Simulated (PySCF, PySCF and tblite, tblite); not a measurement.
# n-isopropylethylenediamine (C5H14N2): a path driven as pyramidal inversion, and NMR exchange

How fast is pyramidal inversion in n-isopropylethylenediamine (C5H14N2) (`CC(C)NCCN`), and when do the exchanging lines merge?

Computed with tblite 0.8.0 (tight binding) and PySCF 2.14.0 (DFT, with response routines of our own); each step states its level. Atoms count from 0 throughout.

## (1) The starting structure

21 atoms, charge 0, multiplicity 1; geometry from: force field or distance geometry start.

Bonds of the start (Å): C0–C1 1.52, C0–H7 1.09, C0–H8 1.10, C0–H9 1.10, C1–C2 1.52, C1–H10 1.11, C1–N3 1.47, C2–H11 1.10, C2–H12 1.09, C2–H13 1.09, C4–C5 1.55, C4–H15 1.10, C4–H16 1.09, C5–H17 1.09, C5–H18 1.10, C5–N6 1.47, N3–C4 1.48, N3–H14 1.01, N6–H19 1.03, N6–H20 1.03.

## (2) GFN2-xTB relaxation, start minimum

What the job is given:

```
{"job": {"xc": "GFN2-xTB", "basis": "xTB", "kind": "relax"}, "charge": 0, "multiplicity": 1}
C     -2.041100    -0.398700     0.829400
C     -0.809600     0.497500     0.840100
C     -1.208100     1.960100     0.765600
N      0.099600     0.224100    -0.279600
C      0.828100    -1.054300    -0.118000
C      1.815500    -1.246700    -1.295400
N      2.630600    -0.040800    -1.530000
H     -1.788800    -1.445100     0.982400
H     -2.732100    -0.115700     1.636100
H     -2.595900    -0.307800    -0.113500
H     -0.277800     0.351700     1.798400
H     -1.766300     2.173200    -0.162800
H     -0.345500     2.621500     0.807800
H     -1.861500     2.233200     1.600200
H     -0.425100     0.216300    -1.146100
H      1.390700    -1.042900     0.827200
H      0.145200    -1.903000    -0.102200
H      1.262800    -1.472700    -2.210600
H      2.475800    -2.096300    -1.085900
H      3.222700     0.110900    -0.700200
H      1.972100     0.752500    -1.486800
```

Command:

```console
OMP_NUM_THREADS=1 python ens_run.py task.json out
```

The driver reads the study from task.json and runs its stages one after another.

What it wrote:

```text
step      E/eV     max force
  0    -644.07218    1.319
  1    -644.12615    0.520
  2    -644.14151    0.316
  3    -644.15388    0.228
  4    -644.16000    0.157
  5    -644.16371    0.141
  6    -644.16639    0.119
  7    -644.16868    0.124
  8    -644.17058    0.103
  9    -644.17220    0.102
 10    -644.17358    0.083
 11    -644.17483    0.082
 12    -644.17599    0.092
 13    -644.17713    0.091
 14    -644.17827    0.104
 15    -644.17938    0.087
 16    -644.18048    0.074
 17    -644.18160    0.088
 18    -644.18259    0.084
 19    -644.18332    0.064
 20    -644.18383    0.061
 21    -644.18430    0.073
 22    -644.18484    0.077
 23    -644.18535    0.058
 24    -644.18571    0.040
 25    -644.18597    0.034
 26    -644.18623    0.041
 27    -644.18652    0.038
 28    -644.18677    0.033
 29    -644.18693    0.022
 30    -644.18704    0.023
 31    -644.18716    0.022
 32    -644.18730    0.028
 33    -644.18745    0.026
 34    -644.18760    0.025
 35    -644.18774    0.025
 36    -644.18790    0.032
 37    -644.18806    0.034
 38    -644.18822    0.030
 39    -644.18836    0.023
 40    -644.18849    0.026
 41    -644.18860    0.023
 42    -644.18871    0.021
 43    -644.18882    0.024
 44    -644.18891    0.022
 45    -644.18898    0.024
 46    -644.18904    0.020
 47    -644.18911    0.021
 48    -644.18918    0.022
 49    -644.18926    0.021
 50    -644.18936    0.026
 51    -644.18948    0.026
 52    -644.18960    0.029
 53    -644.18971    0.023
 54    -644.18977    0.014
 55    -644.18982    0.015
 56    -644.18986    0.014
 57    -644.18990    0.016
 58    -644.18994    0.016
 59    -644.18998    0.014
 60    -644.19003    0.015
 61    -644.19007    0.015
 62    -644.19011    0.012
 63    -644.19014    0.012
 64    -644.19018    0.015
 65    -644.19023    0.018
 66    -644.19029    0.017
 67    -644.19034    0.016
 68    -644.19037    0.010
 69    -644.19040    0.014
 70    -644.19043    0.016
 71    -644.19047    0.016
 72    -644.19052    0.021
 73    -644.19060    0.023
 74    -644.19070    0.029
 75    -644.19082    0.026
 76    -644.19091    0.023
 77    -644.19097    0.020
 78    -644.19101    0.017
 79    -644.19108    0.023
 80    -644.19116    0.023
 81    -644.19123    0.021
 82    -644.19130    0.021
 83    -644.19136    0.021
 84    -644.19144    0.023
 85    -644.19154    0.025
 86    -644.19164    0.028
 87    -644.19173    0.021
 88    -644.19182    0.023
 89    -644.19189    0.019
 90    -644.19196    0.015
 91    -644.19201    0.014
 92    -644.19204    0.015
 93    -644.19208    0.015
 94    -644.19211    0.014
 95    -644.19215    0.012
 96    -644.19218    0.014
 97    -644.19222    0.014
 98    -644.19225    0.015
 99    -644.19229    0.013
100    -644.19233    0.016
101    -644.19237    0.017
102    -644.19242    0.018
103    -644.19248    0.020
104    -644.19252    0.013
105    -644.19254    0.010
106    -644.19256    0.008
107    -644.19258    0.013
108    -644.19261    0.012
109    -644.19263    0.013
110    -644.19265    0.012
111    -644.19268    0.013
112    -644.19271    0.016
113    -644.19273    0.012
114    -644.19275    0.009
115    -644.19277    0.008
116    -644.19278    0.012
117    -644.19279    0.011
118    -644.19280    0.007
119    -644.19281    0.005
120    -644.19281    0.004
121    -644.19281    0.005
122    -644.19281    0.004
123    -644.19282    0.003
124    -644.19282    0.003
125    -644.19282    0.004
126    -644.19282    0.006
127    -644.19283    0.007
128    -644.19283    0.008
129    -644.19284    0.008
130    -644.19285    0.005
131    -644.19285    0.005
132    -644.19286    0.004
133    -644.19286    0.004
134    -644.19286    0.002
```

Relaxing gained 0.121 eV and moved the atoms by 0.17 Å on average (rms).

## (3) Relaxed scan, inversion

What the job is given:

```
{"job": {"xc": "GFN2-xTB", "basis": "xTB", "coordinate": [["t", [20, 5, 19, 6], 0.3333333333333333], ["t", [5, 19, 20, 6], 0.3333333333333333], ["t", [19, 20, 5, 6], 0.3333333333333333]], "kind": "drive"}, "charge": 0, "multiplicity": 1}
C     -2.044411    -0.409675     0.956529
C     -0.819053     0.504557     0.824509
C     -1.258682     1.959102     0.664447
N      0.052670     0.170112    -0.288201
C      0.773928    -1.082987    -0.189322
C      1.803776    -1.160824    -1.327817
N      2.744735    -0.057945    -1.349784
H     -1.742786    -1.442206     1.117880
H     -2.656619    -0.097320     1.798545
H     -2.648833    -0.360631     0.051824
H     -0.212872     0.416051     1.735267
H     -1.883576     2.068740    -0.219464
H     -0.388434     2.599950     0.552859
H     -1.826166     2.282234     1.533031
H     -0.475804     0.193874    -1.156174
H      1.295469    -1.088471     0.774165
H      0.126921    -1.976040    -0.229667
H      1.278181    -1.162203    -2.287655
H      2.365499    -2.094931    -1.245701
H      3.288156    -0.055639    -0.491646
H      2.218981     0.811194    -1.367517
```

What it wrote:

```text
point  coordinate     E/eV
  0    -29.200     -644.14459
  1    -20.300     -644.03651
  2    -10.600     -643.92497
  3     -0.500     -643.85598
  4     10.200     -643.89678
  5     20.000     -643.99094
  6     28.900     -644.08143
  7     36.900     -644.11463
```

The highest point is number 3, 6.7 kcal/mol above the first.

## (4) Nudged elastic band, leg 1

Changed since step 3:

```diff
@@ -1,2 +1,2 @@
-{"job": {"xc": "GFN2-xTB", "basis": "xTB", "coordinate": [["t", [20, 5, 19, 6], 0.3333333333333333], ["t", [5, 19, 20, 6], 0.3333333333333333], ["t", [19, 20, 5, 6], 0.3333333333333333]], "kind": "drive"}, "charge": 0, "multiplicity": 1}
+{"job": {"xc": "GFN2-xTB", "basis": "xTB", "kind": "neb"}, "charge": 0, "multiplicity": 1}
 C     -2.044411    -0.409675     0.956529
```

What it wrote:

```text
image   E - E0 / eV
  0       0.0000
  1       0.1312
  2       0.2709
  3       0.2059
  4       0.1138
  5       0.0806
  6       0.0747
```

The highest point is number 2, 6.2 kcal/mol above the first.

## (5) Saddle search, leg 1

What the job is given:

```
{"job": {"xc": "GFN2-xTB", "basis": "xTB", "kind": "saddle"}, "charge": 0, "multiplicity": 1}
C     -2.126335    -0.411802     1.011984
C     -0.886452     0.480385     0.849748
C     -1.294321     1.944987     0.696163
N     -0.050146     0.130466    -0.277794
C      0.723173    -1.083079    -0.182829
C      1.829322    -1.066609    -1.249167
N      2.677495     0.099902    -1.053118
H     -1.835318    -1.448395     1.167620
H     -2.716562    -0.088963     1.865855
H     -2.748950    -0.355390     0.120236
H     -0.262427     0.382306     1.746434
H     -1.933333     2.069368    -0.175417
H     -0.405435     2.554319     0.561605
H     -1.832930     2.288595     1.575281
H     -0.583796     0.153371    -1.139989
H      1.192052    -1.102396     0.803804
H      0.128517    -2.008833    -0.300384
H      1.361281    -1.035608    -2.238011
H      2.392628    -2.006504    -1.178615
H      3.595038    -0.146905    -0.710340
H      2.776498     0.650784    -1.893066
```

What it wrote:

```text
step      E/eV     max force
  0    -643.92196   0.0374
  1    -643.92735   0.0923
  2    -643.92347   0.0284
  3    -643.92636   0.0347
  4    -643.92873   0.0757
  5    -643.92709   0.0371
  6    -643.92815   0.0260
  7    -643.92964   0.0229
  8    -643.93159   0.0269
  9    -643.93334   0.0215
 10    -643.93491   0.0571
 11    -643.93415   0.0077
 12    -643.93504   0.0140
 13    -643.93573   0.0156
 14    -643.93617   0.0134
 15    -643.93634   0.0145
 16    -643.93636   0.0000
lowest wavenumbers (cm-1): -277.4 39.0 69.5 122.2 182.5 190.1
```

Point group C1; 1 imaginary mode, 277i cm⁻¹, carried by H20, H19. It was not shown to link both ends.

## (6) Saddle search, leg 1

What the job is given:

```
{"job": {"xc": "GFN2-xTB", "basis": "xTB", "kind": "saddle"}, "charge": 0, "multiplicity": 1}
C     -2.100019    -0.414228     0.991767
C     -0.871229     0.494056     0.845395
C     -1.302822     1.951287     0.688625
N     -0.006956     0.161030    -0.271803
C      0.742661    -1.072921    -0.173371
C      1.824101    -1.120736    -1.276225
N      2.754419    -0.043432    -1.206240
H     -1.803727    -1.448271     1.150150
H     -2.700890    -0.098747     1.840555
H     -2.715166    -0.364125     0.095314
H     -0.261860     0.405550     1.753156
H     -1.933321     2.069443    -0.189693
H     -0.425239     2.579214     0.568528
H     -1.857806     2.282737     1.561609
H     -0.539183     0.175716    -1.136774
H      1.236719    -1.084431     0.801852
H      0.116306    -1.980522    -0.252780
H      1.321921    -1.114057    -2.252154
H      2.365907    -2.066124    -1.182280
H      3.647699    -0.160824    -0.782653
H      2.508485     0.849384    -1.572977
```

What it wrote:

```text
step      E/eV     max force
  0    -643.85598   0.4165
  1    -643.88527   0.6278
  2    -643.94327   0.7594
  3    -643.97272   1.3374
  4    -643.97643   0.7730
  5    -644.01768   0.7117
  6    -644.08427   0.5652
  7    -644.13737   0.5913
  8    -644.15993   0.4119
  9    -644.17108   0.5016
 10    -644.17416   0.5578
 11    -644.18784   0.1662
 12    -644.18882   0.1088
 13    -644.18689   0.0720
 14    -644.18635   0.1319
 15    -644.18773   0.0374
 16    -644.18731   0.0250
 17    -644.18547   0.0453
 18    -644.18316   0.0525
 19    -644.18311   0.0341
 20    -644.18166   0.0995
 21    -644.18204   0.0217
 22    -644.18002   0.0153
 23    -644.17709   0.0355
 24    -644.17913   0.0156
 25    -644.17789   0.0200
 26    -644.17666   0.0177
 27    -644.17476   0.0175
 28    -644.17279   0.0190
 29    -644.17073   0.0191
 30    -644.16861   0.0220
 31    -644.16641   0.0201
 32    -644.16321   0.0227
 33    -644.15996   0.0290
 34    -644.15657   0.0242
 35    -644.15219   0.0438
 36    -644.14739   0.0291
 37    -644.14154   0.0330
 38    -644.13967   0.0318
 39    -644.13352   0.0805
 40    -644.13725   0.0252
 41    -644.13489   0.0261
 42    -644.13326   0.0305
 43    -644.13184   0.0324
 44    -644.13104   0.0313
 45    -644.13158   0.0558
 46    -644.13263   0.0333
 47    -644.13337   0.0772
 48    -644.13323   0.0246
 49    -644.13422   0.0279
 50    -644.13518   0.0303
 51    -644.13312   0.0249
 52    -644.12970   0.0645
 53    -644.13197   0.0224
 54    -644.13029   0.0244
 55    -644.12862   0.0269
 56    -644.12690   0.0220
 57    -644.12425   0.0378
 58    -644.12162   0.0440
 59    -644.11910   0.0474
 60    -644.11663   0.0489
 61    -644.11484   0.0285
 62    -644.11212   0.0609
 63    -644.11374   0.0090
 64    -644.11242   0.0228
 65    -644.11159   0.0214
 66    -644.11125   0.0242
 67    -644.11126   0.0014
lowest wavenumbers (cm-1): -75.1 53.5 113.0 184.3 198.0 241.0
```

Point group C1; 1 imaginary mode, 75i cm⁻¹, carried by C2, C0, N3, C4. It was not shown to link both ends.

The saddle lies 4.4 kcal/mol below the top of the band, so the search moved to another arrangement of the atoms than the band's.

## (7) Shieldings, start: PBE0/pcSseg-1

What the job is given:

```
{"job": {"kind": "nmr", "xc": "PBE0", "basis": "pcSseg-1", "pop": false}, "charge": 0, "multiplicity": 1}
C     -2.044411    -0.409675     0.956529
C     -0.819053     0.504557     0.824509
C     -1.258682     1.959102     0.664447
N      0.052670     0.170112    -0.288201
C      0.773928    -1.082987    -0.189322
C      1.803776    -1.160824    -1.327817
N      2.744735    -0.057945    -1.349784
H     -1.742786    -1.442206     1.117880
H     -2.656619    -0.097320     1.798545
H     -2.648833    -0.360631     0.051824
H     -0.212872     0.416051     1.735267
H     -1.883576     2.068740    -0.219464
H     -0.388434     2.599950     0.552859
H     -1.826166     2.282234     1.533031
H     -0.475804     0.193874    -1.156174
H      1.295469    -1.088471     0.774165
H      0.126921    -1.976040    -0.229667
H      1.278181    -1.162203    -2.287655
H      2.365499    -2.094931    -1.245701
H      3.288156    -0.055639    -0.491646
H      2.218981     0.811194    -1.367517
```

What it wrote:

```text
coarse grid: 16240 points
cycle   1  E = -307.9416712335  dE =  5.663e-01  |g| = 5.066e-01  |ddm| = 3.767e+00
cycle   2  E = -307.9296908520  dE =  1.198e-02  |g| = 5.744e-01  |ddm| = 9.837e-01
cycle   3  E = -308.0060878502  dE = -7.640e-02  |g| = 5.584e-02  |ddm| = 5.347e-01
cycle   4  E = -308.0065810904  dE = -4.932e-04  |g| = 2.560e-02  |ddm| = 5.940e-02
cycle   5  E = -308.0067181757  dE = -1.371e-04  |g| = 5.303e-03  |ddm| = 2.242e-02
cycle   6  E = -308.0067237883  dE = -5.613e-06  |g| = 1.298e-03  |ddm| = 4.629e-03
final grid: 153232 points
cycle   7  E = -308.0455055740  dE = -5.320e-05  |g| = 1.032e-02  |ddm| = 3.590e-02
cycle   8  E = -308.0454980180  dE =  7.556e-06  |g| = 1.183e-02  |ddm| = 1.878e-02
cycle   9  E = -308.0455319445  dE = -3.393e-05  |g| = 6.051e-04  |ddm| = 1.007e-02
cycle  10  E = -308.0455320091  dE = -6.466e-08  |g| = 2.680e-04  |ddm| = 6.636e-04
cycle  11  E = -308.0455320241  dE = -1.491e-08  |g| = 3.635e-05  |ddm| = 2.049e-04
cycle  12  E = -308.0455320243  dE = -2.481e-10  |g| = 1.227e-05  |ddm| = 3.766e-05
converged SCF energy = -308.0455320243

GIAO shielding tensors (ppm)
atom      isotropic    diamagn.    paramagn.     s11        s22        s33       span
  0 C      163.543     249.429     -85.886    139.651    164.006    186.973     47.323
  1 C      132.889     242.850    -109.961    118.238    121.921    158.508     40.270
  2 C      159.276     247.098     -87.822    137.323    153.064    187.441     50.118
  3 N      192.985     324.262    -131.277    144.035    189.373    245.547    101.512
  4 C      129.405     247.130    -117.725    116.913    126.820    144.480     27.567
  5 C      138.045     245.497    -107.452    118.044    140.788    155.303     37.258
  6 N      233.044     318.808     -85.764    201.603    225.854    271.675     70.072
  7 H       29.813      31.574      -1.761     24.861     29.316     35.260     10.399
  8 H       30.658      30.118       0.540     26.411     28.144     37.420     11.009
  9 H       31.438      31.568      -0.131     28.745     29.085     36.484      7.740
 10 H       29.145      33.091      -3.946     26.163     28.144     33.128      6.965
 11 H       30.896      30.996      -0.100     28.113     29.020     35.556      7.442
 12 H       30.219      30.612      -0.393     26.012     28.420     36.226     10.214
 13 H       30.561      29.603       0.958     26.238     28.120     37.325     11.088
 14 H       32.692      37.887      -5.195     25.120     34.389     38.569     13.449
 15 H       29.763      33.332      -3.569     25.771     28.793     34.725      8.954
 16 H       28.445      32.808      -4.364     23.125     29.179     33.030      9.905
 17 H       29.228      30.267      -1.040     24.193     28.853     34.637     10.444
 18 H       28.787      28.865      -0.078     23.624     28.096     34.641     11.017
 19 H       31.878      32.351      -0.473     26.088     28.205     41.340     15.252
 20 H       29.613      34.180      -4.567     21.529     29.610     37.701     16.172
```

Run time: 16 s. Hardware: 1 thread of AMD EPYC 9R45, shared host; peak memory 0.9 GiB.

Key values: HOMO -6.41 eV, LUMO 1.36 eV; dipole 2.07 D.

(Continued in part 2 of 2.)
